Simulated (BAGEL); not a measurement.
# CH4AlO2 (SMILES C[O][Al][OH]): UHF/STO-3G (density fitting with qzvpp-jkfit)

What is the vertical doublet–quartet gap of CH4AlO2 at UHF/STO-3G (density fitting with qzvpp-jkfit)? 

The results are computed with BAGEL 1.2.2.

3 further runs of the same task are left out: 2 that didn't finish, 1 set aside as unsound or not needed.

## Step 1: Starting point

The species is CH4AlO2 (8 atoms), meant as a doublet with charge 0. SMILES: `C[O][Al][OH]`. Geometry: relaxed at PBE0-D4/def2-TZVP. This is one conformer, not always the lowest.

Bond lengths: C1–O2 1.394 Å, O2–Al3 1.683 Å, Al3–O4 1.701 Å, C1–H5 1.097 Å, C1–H6 1.095 Å, C1–H7 1.095 Å, O4–H8 0.956 Å. Angles: C1–O2–Al3 139.7°, O2–Al3–O4 116.5°, O2–C1–H5 112.7°, O2–C1–H6 110.1°, O2–C1–H7 110.0°, Al3–O4–H8 121.5°, H5–C1–H6 108.0°, H5–C1–H7 108.0°, H6–C1–H7 107.9°.

## Step 2: A single-point energy at UHF/STO-3G (density fitting with qzvpp-jkfit)

hf.json reads:

```json
{ "bagel" : [

{
  "title" : "molecule",
  "basis" : "sto-3g",
  "df_basis" : "qzvpp-jkfit",
  "angstrom" : "true",
  "geometry" : [
    { "atom" : "C", "xyz" : [    0.292700,    1.365900,   -0.669900 ] },
    { "atom" : "O", "xyz" : [   -0.035800,    0.282500,    0.144300 ] },
    { "atom" : "Al", "xyz" : [   -0.062600,   -1.399600,    0.093000 ] },
    { "atom" : "O", "xyz" : [   -0.601900,   -2.191900,    1.497900 ] },
    { "atom" : "H", "xyz" : [    0.661200,    1.058300,   -1.655900 ] },
    { "atom" : "H", "xyz" : [   -0.585400,    2.002400,   -0.820800 ] },
    { "atom" : "H", "xyz" : [    1.070000,    1.971500,   -0.192500 ] },
    { "atom" : "H", "xyz" : [   -0.646300,   -3.146000,    1.548200 ] }
  ]
},
{
  "title" : "uhf",
  "nopen" : 1
},
{
  "title" : "print",
  "file" : "orbitals.molden",
  "orbitals" : "true"
}

]}
```

Started as:

```bash
$ BAGEL_NUM_THREADS=1 BAGEL hf.json > hf.out
```

Standard output:

```text
* using 1 threads per process

  ===============================================================
  ===============================================================

  *** Geometry ***

  { "atom" : "C", "xyz" : [      0.553123,      2.581177,     -1.265928 ] },
  { "atom" : "O", "xyz" : [     -0.067652,      0.533848,      0.272687 ] },
  { "atom" : "Al", "xyz" : [     -0.118297,     -2.644861,      0.175745 ] },
  { "atom" : "O", "xyz" : [     -1.137426,     -4.142091,      2.830621 ] },
  { "atom" : "H", "xyz" : [      1.249487,      1.999897,     -3.129197 ] },
  { "atom" : "H", "xyz" : [     -1.106246,      3.783988,     -1.551087 ] },
  { "atom" : "H", "xyz" : [      2.022007,      3.725595,     -0.363772 ] },
  { "atom" : "H", "xyz" : [     -1.221330,     -5.945078,      2.925674 ] },

  Number of auxiliary basis functions:      429

  Since a DF basis is specified, we compute 2- and 3-index integrals:
    o Being stored without compression. Storage requirement is 0.003 GB

  Number of basis functions:       28
  Number of electrons      :       39

    * METHOD: MOLECULE                             0.13

  *** Open-shell HF ***

  === Nuclear Repulsion ===
   149.1814185600

      * DIIS with orbital gradients will be used.

  === UHF iteration (sto-3g) ===
      0       -426.29134980          0.04341862           0.03
      1       -426.41325821          0.01398504           0.03
      2       -426.42720893          0.00461503           0.03
      3       -426.42892822          0.00102920           0.03
      4       -426.42937606          0.00030551           0.03
      5       -426.42943041          0.00012972           0.03
      6       -426.42944407          0.00004744           0.03
      7       -426.42944651          0.00001908           0.03
      8       -426.42944694          0.00000302           0.03
      9       -426.42944696          0.00000135           0.03
     10       -426.42944696          0.00000071           0.03
     11       -426.42944696          0.00000027           0.03
     12       -426.42944696          0.00000007           0.03
     13       -426.42944696          0.00000002           0.03
     14       -426.42944696          0.00000001           0.03
     15       -426.42944696          0.00000001           0.03
    * SCF iteration converged.

    * S^2 (UHF) is 0.7588

    * Permanent dipole moment:
           (   -0.323578,     0.750483,     0.933647) a.u.

    * METHOD: UHF                                  0.53

    * METHOD: PRINT                                0.00

  ===============================================================
```

Run time: 0.81 s. Hardware: 1 thread of Arm Neoverse V1, shared host.

## Step 3: The quartet at the same level

hf.json reads:

```json
{ "bagel": [

{
  "title": "molecule",
  "basis": "sto-3g",
  "df_basis": "qzvpp-jkfit",
  "angstrom": true,
  "geometry": [
    { "atom": "C", "xyz": [    0.292700,    1.365900,   -0.669900 ] },
    { "atom": "O", "xyz": [   -0.035800,    0.282500,    0.144300 ] },
    { "atom": "Al", "xyz": [   -0.062600,   -1.399600,    0.093000 ] },
    { "atom": "O", "xyz": [   -0.601900,   -2.191900,    1.497900 ] },
    { "atom": "H", "xyz": [    0.661200,    1.058300,   -1.655900 ] },
    { "atom": "H", "xyz": [   -0.585400,    2.002400,   -0.820800 ] },
    { "atom": "H", "xyz": [    1.070000,    1.971500,   -0.192500 ] },
    { "atom": "H", "xyz": [   -0.646300,   -3.146000,    1.548200 ] }
  ]
},
{ "title": "uhf", "nopen": 3 },
{ "title": "print", "file": "orbitals.molden", "orbitals": true }

]}
```

Started as:

```bash
$ BAGEL_NUM_THREADS=1 BAGEL hf.json > hf.out
```

Standard output:

```text
* using 1 threads per process

  ===============================================================
  ===============================================================

  *** Geometry ***

  { "atom" : "C", "xyz" : [      0.553123,      2.581177,     -1.265928 ] },
  { "atom" : "O", "xyz" : [     -0.067652,      0.533848,      0.272687 ] },
  { "atom" : "Al", "xyz" : [     -0.118297,     -2.644861,      0.175745 ] },
  { "atom" : "O", "xyz" : [     -1.137426,     -4.142091,      2.830621 ] },
  { "atom" : "H", "xyz" : [      1.249487,      1.999897,     -3.129197 ] },
  { "atom" : "H", "xyz" : [     -1.106246,      3.783988,     -1.551087 ] },
  { "atom" : "H", "xyz" : [      2.022007,      3.725595,     -0.363772 ] },
  { "atom" : "H", "xyz" : [     -1.221330,     -5.945078,      2.925674 ] },

  Number of auxiliary basis functions:      429

  Since a DF basis is specified, we compute 2- and 3-index integrals:
    o Being stored without compression. Storage requirement is 0.003 GB

  Number of basis functions:       28
  Number of electrons      :       39

    * METHOD: MOLECULE                             0.13

  *** Open-shell HF ***

  === Nuclear Repulsion ===
   149.1814185600

      * DIIS with orbital gradients will be used.

  === UHF iteration (sto-3g) ===
      0       -425.99049408          0.04358104           0.03
      1       -426.14778235          0.01409056           0.03
      2       -426.17203717          0.00582063           0.03
      3       -426.17684016          0.00255494           0.03
      4       -426.17866591          0.00044995           0.03
      5       -426.17875766          0.00023612           0.03
      6       -426.17877251          0.00007735           0.03
      7       -426.17877717          0.00001927           0.03
      8       -426.17877765          0.00000922           0.03
      9       -426.17877779          0.00000397           0.03
     10       -426.17877781          0.00000101           0.03
     11       -426.17877781          0.00000042           0.03
     12       -426.17877781          0.00000034           0.03
     13       -426.17877781          0.00000031           0.03
     14       -426.17877781          0.00000029           0.03
     15       -426.17877781          0.00000024           0.03
     16       -426.17877781          0.00000014           0.03
     17       -426.17877781          0.00000007           0.03
     18       -426.17877781          0.00000003           0.03
     19       -426.17877781          0.00000001           0.03
     20       -426.17877781          0.00000000           0.03
    * SCF iteration converged.

    * S^2 (UHF) is 3.7569

    * Permanent dipole moment:
           (   -0.561736,    -1.909690,     1.389003) a.u.

    * METHOD: UHF                                  0.68

    * METHOD: PRINT                                0.00

  ===============================================================
```

Run time: 0.95 s. Hardware: 1 thread of Arm Neoverse V1, shared host.

## Step 4: Summary of results

Level: UHF/STO-3G (density fitting with qzvpp-jkfit).

| quantity | value |
| --- | --- |
| doublet: total energy | -426.42945 Eh |
| doublet: dipole moment | 3.15 D |
| doublet: ⟨S²⟩ | 0.759 |
| quartet: total energy | -426.17878 Eh |
| quartet: dipole moment | 6.17 D |
| quartet: ⟨S²⟩ | 3.757 |
| vertical energy of the quartet above the doublet | 6.821 eV |

**Reading.** At this shape the quartet lies 6.82 eV (658 kJ/mol) above the doublet. In a minimal basis such a difference can be off by several eV, whatever the method.
